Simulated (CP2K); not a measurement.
# SnNH2F (SMILES [NH2][Sn][F]) at PM6

What is the vertical singlet–triplet gap of SnNH2F at PM6? 

The results are computed with CP2K 2026.2.

2 further runs of the same task are left out: 2 set aside as unsound or not needed. Runs told in other sessions of the task aren't counted.

## 1. The molecule

SnNH2F: 5 atoms, total charge 0, spin state singlet. SMILES: `[NH2][Sn][F]`. The coordinates come from a PBE0-D4/def2-TZVP relaxation. This is one conformer, not always the lowest.

Bond lengths: N1–Sn2 2.003 Å, Sn2–F3 1.951 Å, N1–H4 1.008 Å, N1–H5 1.010 Å. Angles: N1–Sn2–F3 92.0°, Sn2–N1–H4 126.2°, Sn2–N1–H5 121.8°, H4–N1–H5 112.0°.

## 2. The energy at PM6

run.inp reads:

```
&GLOBAL
  PROJECT_NAME run
  RUN_TYPE ENERGY
  PRINT_LEVEL MEDIUM
&END GLOBAL

&FORCE_EVAL
  METHOD Quickstep
  &DFT
    ! Quickstep
    &QS
      METHOD PM6
      EPS_DEFAULT 1.0E-10
      &SE
        &COULOMB
          CUTOFF [angstrom] 50
          RC_RANGE [angstrom] 0
        &END COULOMB
        &EXCHANGE
          CUTOFF [angstrom] 50
          RC_RANGE [angstrom] 0
        &END EXCHANGE
      &END SE
    &END QS
    &POISSON
      PERIODIC NONE
      POISSON_SOLVER ANALYTIC
    &END POISSON
    ! SCF settings
    &SCF
      SCF_GUESS ATOMIC
      EPS_SCF 1.0E-06
      MAX_SCF 100
      ADDED_MOS 2
      &DIAGONALIZATION
        ALGORITHM STANDARD
      &END DIAGONALIZATION
      &MIXING
        METHOD DIRECT_P_MIXING
        ALPHA 0.4
      &END MIXING
    &END SCF
    &PRINT
      &MOMENTS
        PERIODIC F
        REFERENCE COM
        MAX_MOMENT 1
      &END MOMENTS
      &MO ON
        ENERGIES T
        OCCUPATION_NUMBERS T
        NDIGITS 6
        &EACH
          QS_SCF 0
        &END EACH
        ADD_LAST NUMERIC
      &END MO
      &HIRSHFELD OFF
      &END HIRSHFELD
    &END PRINT
  &END DFT
  &SUBSYS
    &CELL
      ABC 11.7 13.1 12.6
      PERIODIC NONE
    &END CELL
    &COORD
      N     -0.302900     0.495500    -0.393300
      Sn     0.338900    -0.053700     1.423200
      F      0.966900    -1.775900     0.754300
      H     -0.746800     1.369300    -0.629100
      H     -0.206200    -0.108900    -1.196600
    &END COORD
    &TOPOLOGY
      &CENTER_COORDINATES
      &END CENTER_COORDINATES
    &END TOPOLOGY
  &END SUBSYS
&END FORCE_EVAL
```

Run with:

```
$ OMP_NUM_THREADS=1 cp2k.psmp -i run.inp -o run.out
```

Standard output (excerpt; [...] marks lines left out):

```text
CP2K| version string:                                       CP2K version 2026.2
[...]
 GLOBAL| Method name                                                        CP2K
[...]
 GLOBAL| Run type                                                         ENERGY
[...]
                             - Atoms:                                          5
[...]
                             - Spherical basis functions:                     14
[...]
 Number of electrons:                                                         18
[...]
     1 P_Mix/Diag. 0.40E+00    0.0     0.96615770       -24.4057910730 -2.44E+01
[...]
    17 DIIS/Diag.  0.22E-06    0.0     0.00000036       -27.6412116072 -8.17E-12
  *** SCF run converged in    17 steps ***
  Core-core repulsion energy [eV]:                            668.38823044477726
  Core Hamiltonian energy [eV]:                             -1273.69638800611756
  Two-electron integral energy [eV]:                         -293.69492348587443
  Electronic energy [eV]:                                   -1420.54384974905497
  Total energy [eV]:                                         -752.15561930427759
  Atomic reference energy [eV]:                               750.31125009316497
  Heat of formation [kcal/mol]:                               -42.53216778236049
[...]
 SE_DIPOLE| Moment [Debye]          1.30604322      -2.85413687       0.10931636
 SE_DIPOLE| Derivative [a.u.]       0.00000000       0.00000000       0.00000000
 ENERGY| Total FORCE_EVAL ( QS ) energy [hartree]            -27.641211607216867
[...]
```

It took 0.2 s on 1 thread of Arm Neoverse V2, shared host.

## 3. The triplet

mol.inp reads:

```
&GLOBAL
    PROJECT mol
    RUN_TYPE ENERGY
    PRINT_LEVEL MEDIUM
&END

&FORCE_EVAL
    METHOD QS
    &DFT
        MULTIPLICITY 3
        UKS T
        # Quickstep
        &QS
            METHOD PM6
            EPS_DEFAULT 1.0E-10
            &SE
                &COULOMB
                    CUTOFF [angstrom] 50
                    RC_RANGE [angstrom] 0
                &END
                &EXCHANGE
                    CUTOFF [angstrom] 50
                    RC_RANGE [angstrom] 0
                &END
            &END
        &END
        # isolated system
        &POISSON
            PERIODIC NONE
            POISSON_SOLVER ANALYTIC
        &END
        &SCF
            SCF_GUESS ATOMIC
            EPS_SCF 1.0E-06
            MAX_SCF 100
            ADDED_MOS 2
            &DIAGONALIZATION
                ALGORITHM STANDARD
            &END
            &MIXING
                METHOD DIRECT_P_MIXING
                ALPHA 0.4
            &END
        &END
        &PRINT
            &MOMENTS
                PERIODIC F
                REFERENCE COM
                MAX_MOMENT 1
            &END
            &MO ON
                ENERGIES T
                OCCUPATION_NUMBERS T
                NDIGITS 6
                &EACH
                    QS_SCF 0
                &END
                ADD_LAST NUMERIC
            &END
            &HIRSHFELD OFF
            &END
        &END
    &END
    # structure
    &SUBSYS
        &CELL
            ABC 11.7 13.1 12.6
            PERIODIC NONE
        &END
        &COORD
            N     -0.302900     0.495500    -0.393300
            Sn     0.338900    -0.053700     1.423200
            F      0.966900    -1.775900     0.754300
            H     -0.746800     1.369300    -0.629100
            H     -0.206200    -0.108900    -1.196600
        &END
        &TOPOLOGY
            &CENTER_COORDINATES
            &END
        &END
    &END
&END
```

Run with:

```
$ OMP_NUM_THREADS=1 cp2k.psmp mol.inp > mol.out
```

Standard output (excerpt; [...] marks lines left out):

```text
CP2K| version string:                                       CP2K version 2026.2
[...]
 GLOBAL| Method name                                                        CP2K
[...]
 GLOBAL| Run type                                                         ENERGY
[...]
                             - Atoms:                                          5
[...]
                             - Spherical basis functions:                     14
[...]
 Number of electrons:                                                         10
[...]
     1 P_Mix/Diag. 0.40E+00    0.0     0.49392118       -24.4057910730 -2.44E+01
[...]
    29 DIIS/Diag.  0.35E-06    0.0     0.00000082       -27.5357064760 -2.81E-12
  *** SCF run converged in    29 steps ***
  Core-core repulsion energy [eV]:                            668.38823044477726
  Core Hamiltonian energy [eV]:                             -1250.06844155298404
  Two-electron integral energy [eV]:                         -335.20893514462784
  Electronic energy [eV]:                                   -1417.67290912529802
  Total energy [eV]:                                         -749.28467868052064
  Atomic reference energy [eV]:                               750.31125009316497
  Heat of formation [kcal/mol]:                                23.67330103977571
[...]
 SE_DIPOLE| Moment [Debye]          2.90526362      -4.06037023       4.97179745
 SE_DIPOLE| Derivative [a.u.]       0.00000000       0.00000000       0.00000000
 ENERGY| Total FORCE_EVAL ( QS ) energy [hartree]            -27.535706476022842
[...]
```

Wall time 0.22 s (1 thread of Arm Neoverse V2, shared host).

## 4. Summary of results

At PM6:

```
                                        quantity           value
                           singlet: total energy    -27.64121 Eh
                          singlet: dipole moment          3.14 D
                            singlet: HOMO energy        -8.96 eV
                            singlet: LUMO energy        -0.34 eV
                          singlet: HOMO–LUMO gap         8.63 eV
                      singlet: heat of formation  -42.5 kcal/mol
                           triplet: total energy    -27.53571 Eh
                          triplet: dipole moment          7.05 D
     triplet: HOMO energy (highest over α and β)        -6.10 eV
      triplet: LUMO energy (lowest over α and β)        -2.74 eV
                      triplet: heat of formation   23.7 kcal/mol
vertical energy of the triplet above the singlet        2.871 eV
```

In words: At this shape the triplet lies 2.87 eV (66 kcal/mol) above the singlet.
